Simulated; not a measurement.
# TaBr4: one candidate of a structure search, part 4 of 4

Aim: relax a trial structure of TaBr4 and see where it ends.

DFT PBE, scalar-relativistic, plane waves, PAW. The steps go on from the part before.

**6. Relaxation on the finer mesh**

The end of the coarse run is made exact in the group found at a tolerance of 0.06 Å and reduced to its primitive cell.

Input file input.yaml:

```yaml
crystal:
  lattice:
    - [6.0384471604, 0.0, 0.0]
    - [-3.0192235802, 5.2294486403, 0.0]
    - [0.0, 0.0, 5.0891794672]
  atoms:
    - { symbol: Ta, position: [0.0, 0.0, 0.5], spin: 1.37 }
    - { symbol: Br, position: [0.0, 0.0, 0.0] }
    - { symbol: Br, position: [0.5, 0.0, 0.5], spin: 0.22 }
    - { symbol: Br, position: [0.0, 0.5, 0.5], spin: 0.22 }
    - { symbol: Br, position: [0.5, 0.5, 0.5], spin: 0.22 }
basis:
  ecutwfc: 420
kpoints:
  mp_grid: { grid: [6, 6, 8] }
hamiltonian:
  xc: pbe
scf:
  occupations: { method: gaussian, width: 0.1 }
output:
  forces: true
  stress: true
  eigenvalues: true
  populations: true
  write_density: true
  write_potential: true
  elf: true
  volumetric_format: npy
magnetization:
  spin_polarized: true
relax:
  adjacent_minimum: "off"
  f_tol: 0.01
  max_steps: 80
  cell: { stress_tol: 0.05 }
```

On the command line:

```
dft run input.yaml --threads 1 --pin off --max-ram 2560MiB --backend cpu --events-out ev --progress --plain --runs-dir out
```

Standard output:

```text
Warning: RAYON_NUM_THREADS=1 ignored (pool sized by the plan → 1); use --threads N
Engine: dft, aarch64-unknown-linux-gnu
Pseudopotentials: kind: paw
Pseudopotential: Ta, paw, valence charge 13, recommended cutoff 420 eV (normal), Ta.paw
Pseudopotential: Br, paw, valence charge 7, recommended cutoff 420 eV (normal), Br.paw
Functional definition: PBE
  parameter kappa = 0.804
  parameter beta = 0.06672455060314922
  exchange = pbe_x(kappa = kappa, mu = beta*pi^2/3)
  correlation = pbe_c(beta = beta)
Crystal: 5 atoms, lattice volume = 160.705 Å³
Basis set: ecut = 420 eV, 3119 PW (Γ), exchange–correlation on 90×90×72 points (8 copies of the dense FFT grid, shifted against one another)
Bands: 27, of which v1, the nominal top of the filled ones, is band 21 counted from 1 (20 counted from 0)
Symmetry: 24 space group operations
Space group: P6/mmm (ITA 191), of the structure as read, at distance tolerance 5.4e-5 Å
Magnetic group: BNS 191.233 (UNI 1463), of the structure as read, at distance tolerance 5.4e-5 Å
k-points: 35 of 288
Non-local potential: Ta, projectors of the file, l = 0: 3, l = 1: 2, l = 2: 2, l = 3: 1
Non-local potential: Br, projectors of the file, l = 0: 2, l = 1: 2, l = 2: 2
PAW form: soft (Blöchl's): semilocal exchange-correlation on the pseudo side does not see the compensation charge
PAW one-centre angular grid: Ta, 590 points (default); XC on 64 Gauss nodes
PAW one-centre angular grid: Br, 110 points (default); XC on 64 Gauss nodes
Initial density: superposition of atomic densities (chi_scale 0.1, normalization cell, long waves kept (reshape's long-wave potential 0.01 eV rms))
Starting moments: Σ|m| = 2.03 μB on 4 of 5 sites
Initial wavefunctions: pseudopotential atomic-orbital guess
Functional: x = pbe(κ = 0.804, μ = 0.2195149727645171), c = pbe(β = 0.06672455060314922)
SCF iter   1: F=—  HF=-21064.216120 eV  |F-HF|=—  |Δ(HF+E_count)|=         —  Δρ=1.58e-2 (↑1.58e-2 ↓1.24e-2)  dr2=2.33e0  dr2_m=3.03e-2  M=1.758 μB ∫|m|=1.786 μB  β_m=0.30  ethr=3.10e-3  ⟨swp⟩=6.3  Hψ=9470  notcnv=0
Mixer restart at iter 1: flushing history
preconditioner: auto → Kerker (q_TF=auto, 2.173 Å⁻¹)  [metal: Δε(μ)=0.001 eV  Ē_g=8.207 eV  σ=0.100 eV  W_gap=0.01  n_scr=26 (ndim 8)  ℏωp=16.8 eV  f_vac=0.134  D(μ)=7.34/eV (n_scr^D=70)]
spin=Collinear: Kerker preconditioning applied to the charge; magnetization (m = ρ↑ − ρ↓) channel mixes plain (no charge-response kernel on spin).
SCF iter   2: F=—  HF=-21064.237157 eV  |F-HF|=—  |Δ(HF+E_count)|=   2.10e-2  Δρ=1.10e-2 (↑1.10e-2 ↓7.96e-3)  dr2=1.05e0  dr2_m=1.79e-2  M=1.761 μB ∫|m|=1.795 μB  β_m=0.59  ethr=3.10e-3  ⟨swp⟩=2.0  Hψ=2718  notcnv=0  defer=21
SCF iter   3: F=—  HF=-21064.188383 eV  |F-HF|=—  |Δ(HF+E_count)|=   4.88e-2  Δρ=3.48e-3 (↑2.48e-3 ↓3.48e-3)  dr2=7.93e-2  dr2_m=3.92e-3  M=1.870 μB ∫|m|=1.941 μB  β_m=0.80  ethr=2.55e-3  ⟨swp⟩=2.9  Hψ=3371  notcnv=0  defer=62
SCF iter   4: F=—  HF=-21064.330138 eV  |F-HF|=—  |Δ(HF+E_count)|=         —  Δρ=3.25e-3 (↑2.24e-3 ↓3.25e-3)  dr2=1.64e-2  dr2_m=1.02e-2  M=1.963 μB ∫|m|=2.098 μB  β_m=0.80  ethr=1.93e-4  ⟨swp⟩=2.1  Hψ=4006  notcnv=0  defer=55
Mixer restart at iter 4: flushing history
SCF iter   5: F=—  HF=-21064.335223 eV  |F-HF|=—  |Δ(HF+E_count)|=   5.09e-3  Δρ=1.50e-3 (↑1.06e-3 ↓1.50e-3)  dr2=5.87e-3  dr2_m=2.08e-3  M=1.968 μB ∫|m|=2.136 μB  β_m=0.90  ethr=4.00e-5  ⟨swp⟩=2.2  Hψ=3000  notcnv=0  defer=56
SCF iter   6: F=—  HF=-21064.336111 eV  |F-HF|=—  |Δ(HF+E_count)|=   8.87e-4  Δρ=8.25e-4 (↑8.25e-4 ↓2.07e-4)  dr2=2.18e-3  dr2_m=3.05e-4  M=1.964 μB ∫|m|=2.173 μB  β_m=0.95  ethr=1.43e-5  ⟨swp⟩=2.0  Hψ=2809  notcnv=0  defer=57
SCF iter   7: F=—  HF=-21064.337101 eV  |F-HF|=—  |Δ(HF+E_count)|=   9.91e-4  Δρ=5.68e-4 (↑5.68e-4 ↓1.83e-4)  dr2=1.38e-3  dr2_m=1.60e-4  M=1.951 μB ∫|m|=2.172 μB  β_m=0.97  ethr=5.32e-6  ⟨swp⟩=1.9  Hψ=2434  notcnv=0  defer=55
SCF iter   8: F=—  HF=-21064.337070 eV  |F-HF|=—  |Δ(HF+E_count)|=   3.09e-5  Δρ=2.55e-4 (↑2.01e-4 ↓2.55e-4)  dr2=1.07e-4  dr2_m=6.89e-5  M=1.914 μB ∫|m|=2.152 μB  β_m=0.99  ethr=3.37e-6  ⟨swp⟩=2.3  Hψ=2671  notcnv=0  defer=55
SCF iter   9: F=—  HF=-21064.337174 eV  |F-HF|=—  |Δ(HF+E_count)|=   1.03e-4  Δρ=1.51e-4 (↑1.40e-4 ↓1.51e-4)  dr2=5.07e-6  dr2_m=3.05e-5  M=1.877 μB ∫|m|=2.140 μB  β_m=0.99  ethr=2.61e-7  ⟨swp⟩=2.5  Hψ=3636  notcnv=0  defer=55
SCF iter  10: F=—  HF=-21064.337156 eV  |F-HF|=—  |Δ(HF+E_count)|=   1.77e-5  Δρ=1.16e-4 (↑1.16e-4 ↓7.81e-5)  dr2=1.41e-5  dr2_m=1.33e-5  M=1.837 μB ∫|m|=2.132 μB  β_m=1.00  ethr=1.24e-8  ⟨swp⟩=3.5  Hψ=4740  notcnv=0  defer=55
SCF iter  11: F=—  HF=-21064.337182 eV  |F-HF|=—  |Δ(HF+E_count)|=   2.62e-5  Δρ=5.39e-5 (↑5.39e-5 ↓3.55e-5)  dr2=7.06e-6  dr2_m=2.60e-6  M=1.798 μB ∫|m|=2.139 μB  β_m=1.00  ethr=1.24e-8  ⟨swp⟩=3.3  Hψ=4351  notcnv=0  defer=55
SCF iter  12: F=—  HF=-21064.337187 eV  |F-HF|=—  |Δ(HF+E_count)|=   5.11e-6  Δρ=2.21e-5 (↑2.21e-5 ↓1.07e-5)  dr2=4.82e-6  dr2_m=9.43e-8  M=1.771 μB ∫|m|=2.155 μB  β_m=1.00  ethr=1.24e-8  ⟨swp⟩=3.1  Hψ=4149  notcnv=0  defer=55
SCF iter  13: F=—  HF=-21064.337188 eV  |F-HF|=—  |Δ(HF+E_count)|=   8.41e-7  Δρ=6.00e-6 (↑5.21e-6 ↓6.00e-6)  dr2=3.23e-7  dr2_m=2.41e-8  M=1.775 μB ∫|m|=2.153 μB  β_m=1.00  ethr=1.18e-8  ⟨swp⟩=2.0  Hψ=2973  notcnv=0  defer=55
SCF iter  14: F=—  HF=-21064.337188 eV  |F-HF|=—  |Δ(HF+E_count)|=   1.71e-7  Δρ=1.14e-6 (↑1.14e-6 ↓1.08e-6)  dr2=1.06e-8  dr2_m=7.38e-10  M=1.773 μB ∫|m|=2.154 μB  β_m=1.00  ethr=7.87e-10  ⟨swp⟩=2.0  Hψ=2989  notcnv=0  defer=55
SCF iter  15: F=-21064.337188 eV  HF=-21064.337189 eV  |F-HF|=2.62e-8  |Δ(HF+E_count)|=   1.60e-8  Δρ=2.02e-6 (↑2.02e-6 ↓6.40e-7)  dr2=3.12e-8  dr2_m=1.03e-9  M=1.773 μB ∫|m|=2.155 μB  ethr=2.60e-11  ⟨swp⟩=9.6  Hψ=13275  notcnv=0
SCF 1 converged in 15 iterations: F = -21064.337188 eV  dr2 = 3.12e-8
relax step   1: F+E_penalty+E_count = -21064.33718849 eV  Δ(F+E_penalty+E_count) = +0.000e0 eV  max|allowed force component| = 1.020e-29 eV/Å  Δτ_max = 0.0000 Å  P = -0.112 GPa  Ω = 160.705 Å³  (15 SCF iters, dr2 threshold 1.00e-7 eV, accepted)
[... 19 lines left out ...]
relax step   2: F+E_penalty+E_count = -21064.34142539 eV  Δ(F+E_penalty+E_count) = -4.237e-3 eV  max|allowed force component| = 6.837e-30 eV/Å  Δτ_max = 0.0000 Å  P = +0.051 GPa  Ω = 160.056 Å³  energy of the carried Pulay correction = +6.010e-5 eV  (10 SCF iters, dr2 threshold 5.00e-7 eV, accepted)
[... 13 lines left out ...]
relax step   3: F+E_penalty+E_count = -21064.34146748 eV  Δ(F+E_penalty+E_count) = -4.209e-5 eV  max|allowed force component| = 5.049e-30 eV/Å  Δτ_max = 0.0000 Å  P = -0.009 GPa  Ω = 160.289 Å³  energy of the carried Pulay correction = +3.880e-5 eV  (8 SCF iters, dr2 threshold 3.54e-8 eV, accepted)
[... 13 lines left out ...]
relax step   4: F+E_penalty+E_count = -21064.34142993 eV  Δ(F+E_penalty+E_count) = +3.755e-5 eV  max|allowed force component| = 6.232e-30 eV/Å  Δτ_max = 0.0000 Å  P = -0.009 GPa  Ω = 160.289 Å³  stress off target by 1.10e-2 GPa  SCF on the basis re-selected at this cell (its energy is not comparable with the rows above)  (7 SCF iters)
basis re-selected at this cell: Δ(F+E_penalty+E_count) = +3.755e-5 eV, ΔP = +0.000 GPa vs the last step (what re-selecting the basis moved, of the pressure what is left beyond the Pulay correction that the steps carried, after the strain that the cell walked since its last selection, with what the two solves' SCF thresholds leave and, on support functions, any second-order correction that the steps lacked; it is no measure of the basis error at this ecutwfc). This SCF's stress stands 1.10e-2 GPa from its target on what of the cell is left free (relax.cell.stress_tol is 5.00e-2 GPa) and its largest allowed force component is 6.23e-30 eV/Å (relax.f_tol is 1.00e-2 eV/Å): within both
SCF converged after 7 iterations
Magnetization: 1.7341 μB (21.3670 up, 19.6330 down)
Absolute magnetization: 2.1635 μB (∫|ρ↑−ρ↓|, with the PAW one-centre terms)
Spin contamination: 0.1722 ħ² per cell (⟨S²⟩ above its minimum at these occupations)
Per-site moments (μB) at R_I (Å): [(1.1130956207445846, 1.0411055742782398), (-0.014183118842240409, 1.0411055742782398), (-0.048747211063146216, 1.2489064955455835), (-0.048747211063145196, 1.2489064955455835), (-0.04874721106314549, 1.2489064955455835)]
Free energy (F): -21064.341430 eV
Harris-Foulkes:  -21064.341430 eV  (|F-HF|=2.18e-11)
Internal energy: -21064.314888 eV  (E = F + TS)
E sigma→0 (E₀):  -21064.328159 eV
Entropy (-TS):   -0.026542 eV (-5.308 meV/atom)
Fermi energy:    4.650222 eV
--- Per-component energies (eV) ---
  E_band       = -370.114610
  E_kinetic    = 895.059188
  E_local      = -2412.640627  (includes V_loc(G=0)·N_el)
  E_nonlocal   = 294.911286
  E_hartree    = 811.601378
  E_xc         = -1271.153072
  E_vxc        = -611.622336  (∫ρ·V_xc dr)
  E_paw        = -17383.206548  (= ΣΔE_a)
  E_vpaw       = -159.025188  (= ΣTr[D̂ρ^β])
  E_aug_tail   = 0.000149  (compensation charges beyond the density's cutoff)
  E_ewald      = -1998.886642
  E_smearing   = -0.026542  (= −TS)
  E_closure    = -0.000000  (closes the sum)
  Σ components = -21064.341430   (vs F -21064.341430, Δ=0.00e0)
--- Forces (eV/Å), atoms counted from 1 ---
  atom   1  Ta    -0.00000000     0.00000000     0.00000000
  atom   2  Br    -0.00000000    -0.00000000     0.00000000
  atom   3  Br     0.00000000     0.00000000     0.00000000
  atom   4  Br     0.00000000    -0.00000000     0.00000000
  atom   5  Br     0.00000000     0.00000000     0.00000000
  max |Σ_I F_I| component: 1.09e-29 eV/Å
--- Stress (GPa, compression-positive) ---
       -0.008626       0.000000       0.000000
        0.000000      -0.008626       0.000000
        0.000000       0.000000      -0.011024
  P = ⅓ Tr σ = -0.0094 GPa (-0.094 kbar)
--- Band table (eV; the first three rows and the last of 70) ---
  k-point 0 ↑: bands = ["-65.2113", "-31.8529", "-31.7381", "-31.7381", "-12.0037", "-11.1993", "-9.7101", "-9.7101", "-0.9984", "-0.7097", "-0.7097", "-0.6027", "1.2982", "1.2982", "1.5557", "2.8042", "2.8042", "3.3345", "3.3345", "3.5244", "3.9013", "4.1608", "4.1608", "5.0556", "5.0556", "5.2928", "8.7302"]
[... 3 lines left out ...]
--- Relaxed structure (3 steps of the walk, 3 accepted, 1 SCFs on fresh bases) ---
  F+E_penalty+E_count = -21064.34142993 eV   max|allowed force component| = 6.232e-30 eV/Å   (the final SCF, on the basis selected at the relaxed cell)
  cell:  # Å, volume = 160.2889 Å³
    - [6.055304220827073, -4.278118126797945e-34, 5.969123419773144e-19]
    - [-3.0276521104135363, 5.244047282879381, -2.9845617098865857e-19]
    - [5.030753691836145e-19, -1.3220464017729886e-33, 5.047784602561162]
  atoms:
    - { symbol: Ta, position: [1.8055593228630336e-35, -2.3017841803893933e-36, 0.5] }
    - { symbol: Br, position: [1.059168920497058e-37, 3.06904557385252e-36, -3.0797220086221592e-40] }
    - { symbol: Br, position: [0.5, -9.974398115020704e-36, 0.5] }
    - { symbol: Br, position: [5.5469611173909984e-17, 0.5000000000000001, 0.5] }
    - { symbol: Br, position: [0.5, 0.5000000000000001, 0.5] }
--- Löwdin populations: 5 sites ---
  site symbol       q [e]    m [muB]
     0     Ta     12.2953     1.8848
     1     Br      6.9814    -0.0325
     2     Br      7.1710    -0.0567
     3     Br      7.1710    -0.0567
     4     Br      7.1710    -0.0567
  spilling = 0.005133 (of n_electrons = 41.000000)
```

Wall time 99 s (1 thread of Arm Neoverse V1, shared host); peak memory 0.57 GiB.

Step by step:

```csv
step,energy from step 1 (eV/cell),largest force component (eV/Å),pressure (GPa),volume (Å³)
1,0.0000,0.0000,-0.11,160.70
2,-0.0042,0.0000,0.05,160.06
3,-0.0043,0.0000,-0.01,160.29
4,-0.0042,0.0000,-0.01,160.29
```

Step 1 is the start. Step 4 repeats the geometry before it on a plane-wave basis chosen anew for that cell, so its energy need not be comparable with the rows above.

|  | before | after | change |
| --- | --- | --- | --- |
| a (Å) | 6.038 | 6.055 | +0.3 % |
| b (Å) | 6.038 | 6.055 | +0.3 % |
| c (Å) | 5.089 | 5.048 | -0.8 % |
| volume (Å³/atom) | 32.14 | 32.06 | -0.3 % |
| shortest distance (Å) | 2.545 | 2.524 | -0.8 % |
| space group (0.01 Å) | P6/mmm | P6/mmm | same |

Forces and stress were held to the start's 24 operations: a distortion of lower symmetry was not tested.

By site:

```
atom  moment in the atom's sphere (μB)  Löwdin electrons
 Ta1                              1.11             12.30
 Br2                             -0.01              6.98
 Br3                             -0.05              7.17
 Br4                             -0.05              7.17
 Br5                             -0.05              7.17
```

The Löwdin counts miss 0.21 of the 41 electrons, which the atomic orbitals do not span, so they are no charges.

Density in a lattice plane of the grid's cell (edges 6.06 and 6.06 Å, at 0.500 of the third edge), which holds Ta and Br.

Values in e/Å³, 12 rows by 12 columns:
```
3.91 1.25 0.19 0.25 0.80 1.04 0.99 0.81 0.26 0.19 1.12 3.92
0.57 0.19 0.14 0.23 0.56 0.83 0.57 0.23 0.14 0.19 0.54 1.12
0.22 0.25 0.23 0.19 0.21 0.21 0.20 0.23 0.25 0.21 0.19 0.19
0.60 0.80 0.56 0.21 0.11 0.22 0.57 0.80 0.58 0.25 0.14 0.26
0.95 1.04 0.83 0.21 0.22 0.83 1.02 0.96 0.80 0.23 0.23 0.81
0.11 0.99 0.57 0.20 0.57 1.02 0.17 1.02 0.57 0.20 0.57 0.99
0.95 0.81 0.23 0.23 0.80 0.96 1.02 0.83 0.22 0.21 0.83 1.04
0.60 0.26 0.14 0.25 0.58 0.80 0.57 0.22 0.11 0.21 0.56 0.80
0.22 0.19 0.19 0.21 0.25 0.23 0.20 0.21 0.21 0.19 0.23 0.25
0.57 1.12 0.54 0.19 0.14 0.23 0.57 0.83 0.56 0.23 0.14 0.19
3.91 3.92 1.12 0.19 0.26 0.81 0.99 1.04 0.80 0.25 0.19 1.25
3.03 3.91 0.57 0.22 0.60 0.95 0.11 0.95 0.60 0.22 0.57 3.91
```
Columns run along the first of these edges and rows up along the second, over one cell in 12 and 12 even steps from the bottom left corner. Atoms in the plane (fractional): Ta at (0.00, 1.00), Br at (0.50, 1.00), Br at (1.00, 0.50), Br at (0.50, 0.50).

ELF in the same plane.

Ten even steps from ' ' (0.00) to '@' (0.86):
```
--####==..::++%%@@##::    --%%@@##==::::++%%**--
%%##==....--++%%@@%%**++##@@@@##==::..::++%%%%%%
==::......::==##@@@@@@@@@@%%++--::......--******
..::::::::..::++##%%%%##++--::::::::::..::::::::
==++++++==::..::--==--::::::==++++++==::......::
##%%%%%%##++::........--++##%%%%%%##++--..::--**
@@@@@@@@@@##==..  ::++%%@@@@@@@@@@%%++::::--**%%
**==**@@@@%%==..::**@@@@##==++%%@@%%==::--**@@%%
    --%%@@##::::**@@@@==    ..##@@##--::**@@%%--
    ==@@%%==::==%%@@==      ==@@%%==::==%%@@==  
  --%%@@**::--##@@##..    ==@@@@**::::##@@%%--  
**%%@@**--::==%%@@%%++==##@@@@**::..==%%@@@@**==
@@%%**--::::++%%@@@@@@@@@@%%++::  ..==##@@@@@@@@
##**--::..--++##%%%%%%##++--........::++##%%%%%%
==::......::==++++++==::::::--==--::..::==++++++
..::::::::..::::::::::--++##%%%%##++::..::::::::
==******--......::--++%%@@@@@@@@@@##==::......::
%%%%%%%%++::..::==##@@@@##++**%%@@%%++--....==##
----**%%++::::==##@@%%--    ::##@@%%++::..==####
  ::####--::==##@@%%--      --%%@@##==::--####::
```
Columns run along the first of these edges and rows up along the second, over one cell in 24 and 20 even steps from the bottom left corner. Atoms in the plane (fractional): Ta at (0.00, 1.00), Br at (0.50, 1.00), Br at (1.00, 0.50), Br at (0.50, 0.50).

Both are smooth fields of the valence electrons: close to the nuclei they are not physical.

Spin density (up less down) in a lattice plane of the grid's cell (edges 6.06 and 6.06 Å, at 0.500 of the third edge), which holds Ta and Br.

Values in e/Å³, 12 rows by 12 columns:
```
 0.16  0.15  0.05  0.01 -0.02 -0.02 -0.02 -0.02  0.01  0.05  0.15  0.17
 0.11  0.05  0.01  0.00 -0.01 -0.01 -0.01  0.00  0.01  0.05  0.11  0.15
 0.03  0.01  0.00  0.00  0.00  0.00  0.00  0.00  0.01  0.03  0.05  0.05
-0.02 -0.02 -0.01  0.00  0.00  0.00 -0.01 -0.02 -0.01  0.01  0.01  0.01
-0.04 -0.02 -0.01  0.00  0.00 -0.01 -0.02 -0.04 -0.02  0.00  0.00 -0.02
 0.00 -0.02 -0.01  0.00 -0.01 -0.02  0.00 -0.02 -0.01  0.00 -0.01 -0.02
-0.04 -0.02  0.00  0.00 -0.02 -0.04 -0.02 -0.01  0.00  0.00 -0.01 -0.02
-0.02  0.01  0.01  0.01 -0.01 -0.02 -0.01  0.00  0.00  0.00 -0.01 -0.02
 0.03  0.05  0.05  0.03  0.01  0.00  0.00  0.00  0.00  0.00  0.00  0.01
 0.11  0.15  0.11  0.05  0.01  0.00 -0.01 -0.01 -0.01  0.00  0.01  0.05
 0.16  0.17  0.15  0.05  0.01 -0.02 -0.02 -0.02 -0.02  0.01  0.05  0.15
 0.14  0.16  0.11  0.03 -0.02 -0.04  0.00 -0.04 -0.02  0.03  0.11  0.16
```
Columns run along the first of these edges and rows up along the second, over one cell in 12 and 12 even steps from the bottom left corner. Atoms in the plane (fractional): Ta at (0.00, 1.00), Br at (0.50, 1.00), Br at (1.00, 0.50), Br at (0.50, 0.50).

Maxima of ELF outside the ion cores: 0.91 beside Br, off the lines to its neighbours, 0.8 Å from Br; 0.89 in the shell around Br, 0.9 Å from Br.

**7. What came out**

The summary covers parts 1 to 4. Changes of volume or cell count from the first structure of part 1.

| quantity | value |
| --- | --- |
| symmetry at the end (tolerance 0.05 Å) | space group P6/mmm (No. 191) |
| conventional cell | a = 6.055 Å, b = 6.055 Å, c = 5.048 Å, α = 90.00°, β = 90.00°, γ = 120.00° |
| volume | 32.06 Å³/atom |
| energy over the elements | +0.13 eV/atom |
| gap on the mesh | none (metal) |
| total moment | 1.73 μB/cell |

What this shows: The space group P6/mmm (No. 191) is kept, and the volume per atom shrinks by 14.2 % from the first guess. With a positive formation energy it can't be a ground state. No finished test with a distortion of lower symmetry is shown, so the end may be a saddle point. Spin-orbit coupling is left out for Ta. An odd count of electrons in a cell without spin polarisation forces a partly filled band, so those cells are metals by count; spin or a larger cell could change that. Other magnetic orders were not searched.
